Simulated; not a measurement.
# One shape, several levels: GaH3 (SMILES [H][Ga]([H])[H])

We compute a comparison of 6 runs (HF/STO-3G, BLYP/STO-3G, HSE06/STO-3G, r2SCAN/STO-3G, wB97M-V/STO-3G, wB97X/STO-3G) of GaH3. 

The calculation is run with an electronic-structure code.

81 further runs of the same task are left out: 49 that didn't finish, 32 set aside as unsound or not needed.

## 1. The molecule

The species is GaH3 (4 atoms), meant as a singlet with charge 0. SMILES: `[H][Ga]([H])[H]`. The H3–Ga1 distance was set to 2.350 Å, away from the relaxed value. At this shape a bond of the SMILES string is far longer than usual.

Bond lengths: Ga1–H2 1.567 Å, Ga1–H4 1.566 Å. Angles: H2–Ga1–H4 120.0°.

## 2. A single-point energy at HF/STO-3G (run 1)

molecule.yaml reads:

```yaml
crystal:
  periodic: [false, false, false]
  atoms:
    - {symbol: Ga, position_ang: [0.378688, -0.685448, 0.011230]}
    - {symbol: H, position_ang: [1.944938, -0.714648, 0.023320]}
    - {symbol: H, position_ang: [-0.757820, 1.371010, -0.018620]}
    - {symbol: H, position_ang: [-0.429262, -2.027438, 0.013920]}
basis:
  gaussian:
    orbitals: STO-3G
magnetization:
  spin_polarized: false
  initial_magnetization: 0
hamiltonian:
  xc: hf
accuracy: high
```

Run with:

```console
dft run molecule.yaml --threads 1 --pin off --max-ram 2610MiB --events-out events.jsonl --progress --plain --runs-dir runs
```

The log of the run:

```text
Warning: RAYON_NUM_THREADS=1 ignored (pool sized by the plan → 1); use --threads N
Functional definition: HF
  name "HF"
  exchange = exact_x
  correlation = 0
258 factors; integrals over basis functions are off by at most 5.8e-9 eV
mean field evaluation 1: about -51766.8910 eV, gradient 1.1e1 eV
mean field evaluation 2: about -51766.8943 eV, gradient 1.1e1 eV
mean field evaluation 4: about -51767.9275 eV, gradient 1.0e0 eV
mean field evaluation 8: about -51767.9357 eV, gradient 8.5e-2 eV
mean field evaluation 16: about -51767.9693 eV, gradient 8.1e-2 eV
mean field evaluation 32: about -51767.9748 eV, gradient 2.1e-8 eV
mean field evaluation 64: about -51767.9648 eV, gradient 7.5e-2 eV
mean field evaluation 96: about -51767.9399 eV, gradient 2.1e-1 eV
mean field evaluation 128: about -51767.9380 eV, gradient 3.0e-1 eV
mean field -51767.97477969 eV, -1902.4379835601 hartree, gradient 2.1e-8 eV, S^2 0.000000; 1 other end points of the search recorded, 0 dependent functions left out
reference -51767.97477969 eV, -1902.4379835601 hartree; 17, 17 occupied and 4, 4 virtual orbitals, 258 factors
Total energy: -51767.97477969 eV, -1902.4379835601 hartree
```

It took 0.24 s on 1 thread of Arm Neoverse V1, shared host.

## 3. The energy at BLYP/STO-3G (run 2)

Changes to molecule.yaml since step 2:

```diff
@@ -10,7 +10,4 @@
     orbitals: STO-3G
-magnetization:
-  spin_polarized: false
-  initial_magnetization: 0
 hamiltonian:
-  xc: hf
+  xc: {name: BLYP}
 accuracy: high
```

Run with:

```console
dft run molecule.yaml --threads 1 --pin off --max-ram 2610MiB --events-out events.jsonl --progress --plain --runs-dir runs
```

The log of the run:

```text
Warning: RAYON_NUM_THREADS=1 ignored (pool sized by the plan → 1); use --threads N
Functional definition: BLYP
  name "BLYP"
  parameter beta = 0.0042
  parameter a = 0.04918
  parameter b = 0.132
  parameter c = 0.2533
  parameter d = 0.349
  exchange = b88_x(beta = beta)
  correlation = lyp_c(a = a, b = b, c = c, d = d)
258 factors; integrals over basis functions are off by at most 5.8e-9 eV
mean field evaluation 1: about -51191.8171 eV, gradient 2.2e2 eV
mean field evaluation 2: about -51749.6267 eV, gradient 6.0e1 eV
mean field evaluation 4: about -51212.3518 eV, gradient 2.6e2 eV
mean field evaluation 8: about -51793.6560 eV, gradient 3.4e1 eV
mean field evaluation 16: about -51804.8974 eV, gradient 3.1e0 eV
mean field evaluation 32: about -51805.0296 eV, gradient 3.0e-8 eV
mean field evaluation 64: about -51803.4563 eV, gradient 2.2e1 eV
mean field -51805.02958424 eV, -1903.7997225107 hartree, gradient 3.0e-8 eV, S^2 0.000000; 5 other end points of the search recorded, 0 dependent functions left out
reference -51805.02961938 eV, -1903.7997238018 hartree; 17, 17 occupied and 4, 4 virtual orbitals, 258 factors
Total energy: -51805.02961938 eV, -1903.7997238018 hartree
```

Wall time 2.2 s (1 thread of Arm Neoverse V1, shared host).

Run 3 isn't shown in full; the table further down has it.

## 4. A single-point energy at r2SCAN/STO-3G (run 4)

job.yaml reads:

```yaml
crystal:
  periodic: [false, false, false]
  atoms:
    - symbol: Ga
      position_ang: [0.378688, -0.685448, 0.011230]
    - symbol: H
      position_ang: [1.944938, -0.714648, 0.023320]
    - symbol: H
      position_ang: [-0.757820, 1.371010, -0.018620]
    - symbol: H
      position_ang: [-0.429262, -2.027438, 0.013920]
basis:
  gaussian:
    orbitals: STO-3G
hamiltonian:
  xc: r2scan
accuracy: high
```

Run with:

```console
dft run job.yaml --threads 1 --pin off --max-ram 2610MiB --events-out events.jsonl --progress --plain --runs-dir runs
```

The log of the run:

```text
Warning: RAYON_NUM_THREADS=1 ignored (pool sized by the plan → 1); use --threads N
Functional definition: r2SCAN
  name "r2SCAN"
  parameter k0 = 0.174
  parameter k1 = 0.065
  parameter a1 = 4.9479
  exchange = r2scan_x(k0 = k0, k1 = k1, a1 = a1)
  correlation = r2scan_c
258 factors; integrals over basis functions are off by at most 5.8e-9 eV
mean field evaluation 1: about -51215.4829 eV, gradient 2.7e2 eV
mean field evaluation 2: about -51756.0456 eV, gradient 6.0e1 eV
mean field evaluation 4: about -51248.9578 eV, gradient 3.1e2 eV
mean field evaluation 8: about -51781.3880 eV, gradient 6.1e1 eV
mean field evaluation 16: about -51804.7935 eV, gradient 3.5e1 eV
mean field evaluation 32: about -51808.6330 eV, gradient 1.5e-8 eV
mean field evaluation 64: about -51808.5072 eV, gradient 1.6e0 eV
mean field evaluation 96: about -51682.7366 eV, gradient 1.4e2 eV
mean field evaluation 128: about -51806.6030 eV, gradient 1.8e1 eV
mean field -51808.63390114 eV, -1903.9321787135 hartree, gradient 9.2e-9 eV, S^2 0.000000; 10 other end points of the search recorded, 0 dependent functions left out
reference -51808.63390154 eV, -1903.9321787282 hartree; 17, 17 occupied and 4, 4 virtual orbitals, 258 factors
Total energy: -51808.63390154 eV, -1903.9321787282 hartree
```

Wall time 6.9 s (1 thread of Arm Neoverse V1, shared host); peak memory 0.12 GiB.

Run 5 isn't shown in full; the table further down has it.

## 5. The energy at wB97X/STO-3G (run 6)

Changes to job.yaml since step 4:

```diff
@@ -15,3 +15,3 @@
 hamiltonian:
-  xc: r2scan
+  xc: {name: wB97X}
 accuracy: high
```

Run with:

```console
dft run job.yaml --threads 1 --pin off --max-ram 2610MiB --events-out events.jsonl --progress --plain --runs-dir runs
```

The log of the run:

```text
Warning: RAYON_NUM_THREADS=1 ignored (pool sized by the plan → 1); use --threads N
Functional definition: wB97X
  name "wB97X"
  parameter omega = 0.3/bohr
  parameter cx = 0.157706
  parameter cx1 = 0.726479
  parameter cx2 = 1.04760
  parameter cx3 = -5.70635
  parameter cx4 = 13.2794
  parameter css1 = -4.33879
  parameter css2 = 18.2308
  parameter css3 = -31.7430
  parameter css4 = 17.2901
  parameter cos1 = 2.37031
  parameter cos2 = -11.3995
  parameter cos3 = 6.58405
  parameter cos4 = -3.78132
  exchange = spin_sum(e_x_unif_sr(omega)*poly(b97_u_x, 1 - cx, cx1, cx2, cx3, cx4)) + cx*exact_x_sr(omega)
      + exact_x_lr(omega)
  correlation = spin_sum(e_c_pw_same_spin*poly(b97_u_same, 1, css1, css2, css3, css4))
      + integral(e_c_pw_opposite_spin*poly(b97_u_opposite, 1, cos1, cos2, cos3, cos4))
258 factors; integrals over basis functions are off by at most 5.8e-9 eV
95 factors; integrals over basis functions are off by at most 7.9e-10 eV
mean field evaluation 1: about -51545.1548 eV, gradient 2.9e2 eV
mean field evaluation 2: about -51770.5682 eV, gradient 5.6e1 eV
mean field evaluation 4: about -51774.7676 eV, gradient 6.5e1 eV
mean field evaluation 8: about -51807.4293 eV, gradient 6.9e0 eV
mean field evaluation 16: about -51807.8378 eV, gradient 2.5e-1 eV
mean field evaluation 32: about -51807.9080 eV, gradient 2.3e-1 eV
mean field evaluation 64: about -51807.8411 eV, gradient 1.9e-1 eV
mean field -51807.90822523 eV, -1903.9055106156 hartree, gradient 1.6e-8 eV, S^2 0.000000; 6 other end points of the search recorded, 0 dependent functions left out
reference -51807.90822354 eV, -1903.9055105535 hartree; 17, 17 occupied and 4, 4 virtual orbitals, 258 factors
Total energy: -51807.90822354 eV, -1903.9055105535 hartree
```

It took 8.1 s on 1 thread of Arm Neoverse V1, shared host; peak memory 0.2 GiB.

## 6. Overview of the runs

```csv
run,level,energy (Eh),wall time
1,HF/STO-3G,-1902.437984,0.24 s
2,BLYP/STO-3G,-1903.799724,2.2 s
3,HSE06/STO-3G,-1903.629912,2.8 s
4,r2SCAN/STO-3G,-1903.932179,6.9 s
5,wB97M-V/STO-3G,-1903.918571,23 s
6,wB97X/STO-3G,-1903.905511,8.1 s
```

## 7. Results

```
           quantity           value
run 6: total energy  -1903.90551 Eh
```

Totals of different functionals can't be ranked against each other. In runs 1, 2, 3, 4, 5, 6 the basis is minimal, so the values are rough. All runs together took 43 s, the longest 23 s.
